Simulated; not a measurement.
# AlPd2: one candidate of a structure search, part 2 of 2

The task: take a trial cell of AlPd2 to zero force and stress.

DFT PBE, scalar-relativistic, plane waves, PAW. The steps go on from the part before.

## Step 4: Spin check on a coarse mesh

File input.yaml:

```yaml
crystal:
  lattice:
    - [4.1205466586, 0.0, 0.0]
    - [0.0, 4.1205466586, 0.0]
    - [0.0, 0.0, 2.9511752832]
  atoms:
    - { symbol: Al, position: [0.5, 0.5, 0.0] }
    - { symbol: Pd, position: [0.0, 0.5, 0.5], spin: 1.0 }
    - { symbol: Pd, position: [0.5, 0.0, 0.5], spin: 1.0 }
basis:
  ecutwfc: 420
kpoints:
  mp_grid: { grid: [4, 4, 6] }
hamiltonian:
  xc: pbe
scf:
  occupations: { method: gaussian, width: 0.1 }
  lower_state_search: "off"
output:
  forces: true
  stress: true
  eigenvalues: true
  populations: true
magnetization:
  spin_polarized: true
```

The run is started by

```console
$ dft run input.yaml --threads 1 --pin off --max-ram 2560MiB --backend cpu --events-out ev --progress --plain --runs-dir out
```

Standard output, shortened:

```text
[...]
SCF converged after 15 iterations
Magnetization: -0.0000 μB (19.5000 up, 19.5000 down)
Absolute magnetization: 0.0000 μB (∫|ρ↑−ρ↓|, with the PAW one-centre terms)
Spin contamination: 0.0000 ħ² per cell (⟨S²⟩ above its minimum at these occupations)
Per-site moments (μB) at R_I (Å): [(7.734712514335654e-9, 1.045350617880504), (2.027741675190255e-7, 1.045350617880504), (2.0277416745947483e-7, 1.045350617880504)]
Free energy (F): -14484.834100 eV
[...]
E sigma→0 (E₀):  -14484.832196 eV
Entropy (-TS):   -0.003808 eV (-1.269 meV/atom)
Fermi energy:    13.651238 eV
[...]
--- Forces (eV/Å), atoms counted from 1 ---
  atom   1  Al     0.00000000    -0.00000000     0.00000000
  atom   2  Pd     0.00000000    -0.00000000     0.00000000
  atom   3  Pd    -0.00000000    -0.00000000     0.00000000
[...]
--- Stress (GPa, compression-positive) ---
        0.527521       0.000000       0.000000
        0.000000       0.527521       0.000000
        0.000000       0.000000      -1.039698
  P = ⅓ Tr σ = 0.0051 GPa (0.051 kbar)
--- Band table (eV; the first three rows and the last of 48) ---
  k-point 0 ↑: bands = ["-70.6566", "-70.6398", "-36.6229", "-36.6229", "-36.3725", "-36.3528", "-36.1399", "-36.1399", "4.6745", "8.9650", "9.3827", "9.9031", "9.9700", "11.0133", "11.0133", "12.1270", "12.3086", "12.3086", "13.0708", "13.8833", "13.8833", "18.8825", "20.4721", [...]
--- Löwdin populations: 3 sites ---
  site symbol       q [e]    m [muB]
     0     Al      3.9152    -0.0000
     1     Pd     17.4070     0.0000
     2     Pd     17.4070     0.0000
  spilling = 0.006944 (of n_electrons = 39.000000)
```

It took 6.4 s on 1 thread of Arm Neoverse V2, shared host; peak memory 0.31 GiB.

By site:

| atom | Löwdin electrons |
| --- | --- |
| Al1 | 3.92 |
| Pd2 | 17.41 |
| Pd3 | 17.41 |

The Löwdin counts miss 0.27 of the 39 electrons, which the atomic orbitals do not span, so they are no charges.

The same cell is solved with trial moments on Pd. The largest site moment that stays is 0.00 μB and the cell's total 0.00 μB. The workflow keeps spin only above 0.25 μB on a site, so the next run goes without spin.

## Step 5: Final relaxation

The end of the coarse run is made exact in the group found at a tolerance of 0.06 Å and reduced to its primitive cell.

File input.yaml:

```yaml
crystal:
  lattice:
    - [4.1205466586, 0.0, 0.0]
    - [0.0, 4.1205466586, 0.0]
    - [0.0, 0.0, 2.9511752832]
  atoms:
    - { symbol: Al, position: [0.5, 0.5, 0.0] }
    - { symbol: Pd, position: [0.0, 0.5, 0.5] }
    - { symbol: Pd, position: [0.5, 0.0, 0.5] }
basis:
  ecutwfc: 420
kpoints:
  mp_grid: { grid: [12, 12, 16] }
hamiltonian:
  xc: pbe
scf:
  occupations: { method: gaussian, width: 0.1 }
output:
  forces: true
  stress: true
  eigenvalues: true
relax:
  adjacent_minimum: "off"
  f_tol: 0.01
  max_steps: 80
  cell: { stress_tol: 0.05 }
```

The run is started by

```console
$ dft run input.yaml --threads 1 --pin off --max-ram 2560MiB --backend cpu --events-out ev --progress --plain --runs-dir out
```

Standard output, shortened:

```text
Warning: RAYON_NUM_THREADS=1 ignored (pool sized by the plan → 1); use --threads N
[...]
[... 4 set-up lines as earlier in the session ...]
[...]
Crystal: 3 atoms, lattice volume = 50.108 Å³
Basis set: ecut = 420 eV, 969 PW (Γ), exchange–correlation on 60×60×40 points (8 copies of the dense FFT grid, shifted against one another)
Bands: 24, of which v1, the nominal top of the filled ones, is band 20 counted from 1 (19 counted from 0)
Symmetry: 16 space group operations
Space group: P4/mmm (ITA 123), of the structure as read, at distance tolerance 3.7e-5 Å
k-points: 252 of 2304
[...]
SCF iter   1: F=—  HF=-14484.831239 eV  |F-HF|=—  |Δ(HF+E_count)|=         —  Δρ=1.93e-3  dr2=8.75e-4  ethr=1.77e-3  ⟨swp⟩=5.4  Hψ=26623  notcnv=0
[...]
Fermi energy:    13.658351 eV
[...]
--- Forces (eV/Å), atoms counted from 1 ---
  atom   1  Al    -0.00000000    -0.00000000     0.00000000
  atom   2  Pd     0.00000000     0.00000000     0.00000000
  atom   3  Pd    -0.00000000     0.00000000     0.00000000
[...]
--- Stress (GPa, compression-positive) ---
        0.002275       0.000000       0.000000
        0.000000       0.002275       0.000000
        0.000000       0.000000      -0.025743
  P = ⅓ Tr σ = -0.0071 GPa (-0.071 kbar)
--- Band table (eV; the first three rows and the last of 252) ---
[... band rows left out ...]
[...]
--- Relaxed structure (2 steps of the walk, 2 accepted, 1 SCFs on fresh bases) ---
  F+E_penalty+E_count = -14484.83194576 eV   max|allowed force component| = 3.793e-29 eV/Å   (the final SCF, on the basis selected at the relaxed cell)
  cell:  # Å, volume = 50.1658 Å³
    - [4.117802456139456, 0.0, 0.0]
    - [0.0, 4.117802456139456, 0.0]
    - [0.0, 0.0, 2.9585353569427486]
  atoms:
    - { symbol: Al, position: [0.5, 0.5, 0.0] }
    - { symbol: Pd, position: [3.2133523691637893e-35, 0.5, 0.5] }
    - { symbol: Pd, position: [0.5, 0.0, 0.5] }
```

Wall time 48 s (1 thread of Arm Neoverse V2, shared host); peak memory 0.49 GiB.

Relaxation path:

```csv
step,energy from step 1 (eV/cell),largest force component (eV/Å),pressure (GPa),volume (Å³)
1,0.0000,0.0000,0.15,50.11
2,-0.0001,0.0000,-0.01,50.17
3,-0.0001,0.0000,-0.01,50.17
```

Step 1 is the start. Step 3 repeats the geometry before it on a plane-wave basis chosen anew for that cell, so its energy need not be comparable with the rows above.

|  | before | after | change |
| --- | --- | --- | --- |
| a (Å) | 4.121 | 4.118 | -0.1 % |
| b (Å) | 4.121 | 4.118 | -0.1 % |
| c (Å) | 2.951 | 2.959 | +0.2 % |
| volume (Å³/atom) | 16.70 | 16.72 | +0.1 % |
| shortest distance (Å) | 2.534 | 2.535 | 0.0 % |
| space group (0.01 Å) | P4/mmm | P4/mmm | same |

The run keeps the 16 symmetry operations of the start, so it could not have lowered the symmetry.

## Step 6: Results

The summary covers parts 1 to 2. Changes of volume or cell count from the first structure of part 1.

| quantity | value |
| --- | --- |
| symmetry at the end (tolerance 0.05 Å) | space group P4/mmm (No. 123) |
| conventional cell | a = 4.118 Å, b = 4.118 Å, c = 2.959 Å, α = 90.00°, β = 90.00°, γ = 90.00° |
| volume | 16.72 Å³/atom |
| energy over the elements | -0.54 eV/atom |
| gap on the mesh | none (metal) |

What this shows: The symmetry goes from space group Amm2 (No. 38) to space group P4/mmm (No. 123), and the volume per atom grows by 6.0 % from the first guess. A negative formation energy is needed for stability but isn't enough; other structures and compounds were not set against it here. No finished test with a distortion of lower symmetry is shown, so the end may be a saddle point. Other magnetic orders were not searched.
